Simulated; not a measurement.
# SiH2SClO2 (SMILES O[Si](O)([S])Cl) at UB3LYP/6-31G(d) (spherical functions)

Aim: the vertical doublet–quartet gap of SiH2SClO2 at UB3LYP/6-31G* (spherical functions), from 2 runs. 

The calculation is run with an electronic-structure code.

87 further runs of the same task are left out: 87 set aside as unsound or not needed.

## Step 1: Starting point

SiH2SClO2: 7 atoms, total charge 0, spin state doublet. As SMILES, `O[Si](O)([S])Cl`. The shape is that of a PBE0-D4/def2-TZVP optimisation. This is one conformer, not always the lowest.

Bond lengths: O1–Si2 1.629 Å, Si2–O3 1.620 Å, Si2–S4 2.101 Å, Si2–Cl5 2.052 Å, O1–H6 0.959 Å, O3–H7 0.960 Å. Angles: O1–Si2–O3 106.1°, O1–Si2–S4 115.6°, O1–Si2–Cl5 110.3°, O3–Si2–S4 111.5°, O3–Si2–Cl5 112.0°, S4–Si2–Cl5 101.6°, Si2–O1–H6 117.9°, Si2–O3–H7 116.8°.

## Step 2: A single-point energy at UB3LYP/6-31G(d) (spherical functions)

in.yaml reads:

```yaml
crystal:
  periodic: [false, false, false]
  atoms:
    - {symbol: O, position_ang: [-0.721300, 0.390200, 1.089800]}
    - {symbol: Si, position_ang: [0.021300, -0.031700, -0.297300]}
    - {symbol: O, position_ang: [0.987900, -1.278400, 0.072600]}
    - {symbol: S, position_ang: [-1.252400, -0.496200, -1.902100]}
    - {symbol: Cl, position_ang: [1.072800, 1.560300, -1.054000]}
    - {symbol: H, position_ang: [-1.337800, 1.124200, 1.063500]}
    - {symbol: H, position_ang: [1.290700, -1.336400, 0.981700]}
basis:
  gaussian:
    orbitals: 6-31G_st_-spherical.json
magnetization:
  spin_polarized: true
  initial_magnetization: 1
hamiltonian:
  xc: {name: B3LYP}
accuracy: high
output:
  orbitals: {seedname: orbitals}
```

The basis set 6-31G* is read from a file made from the Basis Set Exchange's data (not shown).

On the command line:

```console
$ dft run in.yaml --threads 1 --pin off --max-ram 2610MiB --events-out events.jsonl --progress --plain --runs-dir runs
```

Log:

```text
Warning: RAYON_NUM_THREADS=1 ignored (pool sized by the plan → 1); use --threads N
Functional definition: B3LYP
  name "B3LYP"
  parameter a0 = 0.2
  parameter ax = 0.72
  parameter ac = 0.81
  exchange = (1 - a0 - ax)*slater_x + ax*b88_x + a0*exact_x
  correlation = (1 - ac)*vwn_rpa_c + ac*lyp_c
1825 factors; integrals over basis functions are off by at most 6.7e-9 eV
mean field evaluation 1: about -35357.1096 eV, gradient 4.8e1 eV
mean field evaluation 2: about -35327.2226 eV, gradient 9.2e1 eV
mean field evaluation 4: about -35364.8087 eV, gradient 4.5e0 eV
mean field evaluation 8: about -35365.0772 eV, gradient 7.6e-1 eV
mean field evaluation 16: about -35365.0800 eV, gradient 5.4e-3 eV
mean field evaluation 32: about -35365.0800 eV, gradient 2.8e-6 eV
mean field -35365.08003922 eV, -1299.6427201289 hartree, gradient 7.6e-8 eV, S^2 0.752521; 2 other end points of the search recorded, 0 dependent functions left out
reference -35365.08007791 eV, -1299.6427215508 hartree; 33, 32 occupied and 53, 54 virtual orbitals, 1825 factors
Total energy: -35365.08007791 eV, -1299.6427215508 hartree
```

It took 32 s on 1 thread of Arm Neoverse V2, shared host; peak memory 0.47 GiB.

## Step 3: The quartet, same level

molecule.yaml reads:

```yaml
crystal:
  periodic: [false, false, false]
  atoms:
    - symbol: O
      position_ang: [-0.721300, 0.390200, 1.089800]
    - symbol: Si
      position_ang: [0.021300, -0.031700, -0.297300]
    - symbol: O
      position_ang: [0.987900, -1.278400, 0.072600]
    - symbol: S
      position_ang: [-1.252400, -0.496200, -1.902100]
    - symbol: Cl
      position_ang: [1.072800, 1.560300, -1.054000]
    - symbol: H
      position_ang: [-1.337800, 1.124200, 1.063500]
    - symbol: H
      position_ang: [1.290700, -1.336400, 0.981700]
basis:
  gaussian: {orbitals: 6-31G_st_-spherical.json}
hamiltonian: {xc: {name: B3LYP}}
output: {orbitals: {seedname: orbitals}}
accuracy: high
total_charge: 0
magnetization: {spin_polarized: true, initial_magnetization: 3}
```

The basis set 6-31G* is read from a file made from the Basis Set Exchange's data (not shown).

On the command line:

```console
$ dft run molecule.yaml --threads 1 --pin off --max-ram 2610MiB --events-out events.jsonl --progress --plain --runs-dir runs
```

Log, shortened:

```text
Warning: RAYON_NUM_THREADS=1 ignored (pool sized by the plan → 1); use --threads N
[... 7 set-up lines as earlier in the session ...]
1825 factors; integrals over basis functions are off by at most 6.7e-9 eV
mean field evaluation 1: about -35347.8986 eV, gradient 5.2e1 eV
mean field evaluation 2: about -35270.5662 eV, gradient 1.3e2 eV
mean field evaluation 4: about -35357.6139 eV, gradient 1.1e1 eV
mean field evaluation 8: about -35358.4929 eV, gradient 9.7e-1 eV
mean field evaluation 16: about -35358.5187 eV, gradient 2.5e-2 eV
mean field evaluation 32: about -35358.5187 eV, gradient 9.3e-6 eV
mean field -35358.51869484 eV, -1299.4015951706 hartree, gradient 6.1e-8 eV, S^2 3.754201; 6 other end points of the search recorded, 0 dependent functions left out
reference -35358.51873245 eV, -1299.4015965526 hartree; 34, 31 occupied and 52, 55 virtual orbitals, 1825 factors
Total energy: -35358.51873245 eV, -1299.4015965526 hartree
```

Run time: 26 s. Hardware: 1 thread of Arm Neoverse V2, shared host; peak memory 0.47 GiB.

## Step 4: What came out

At UB3LYP/6-31G* (spherical functions):

| quantity | value |
| --- | --- |
| doublet: total energy | -1299.64272 Eh |
| doublet: HOMO energy (highest over α and β) | -7.35 eV |
| doublet: LUMO energy (lowest over α and β) | -5.10 eV |
| doublet: ⟨S²⟩ | 0.753 |
| quartet: total energy | -1299.40160 Eh |
| quartet: HOMO energy (highest over α and β) | -1.20 eV |
| quartet: ⟨S²⟩ | 3.754 |
| vertical energy of the quartet above the doublet | 6.561 eV |

In words: At this shape the quartet lies 6.56 eV (151 kcal/mol) above the doublet.
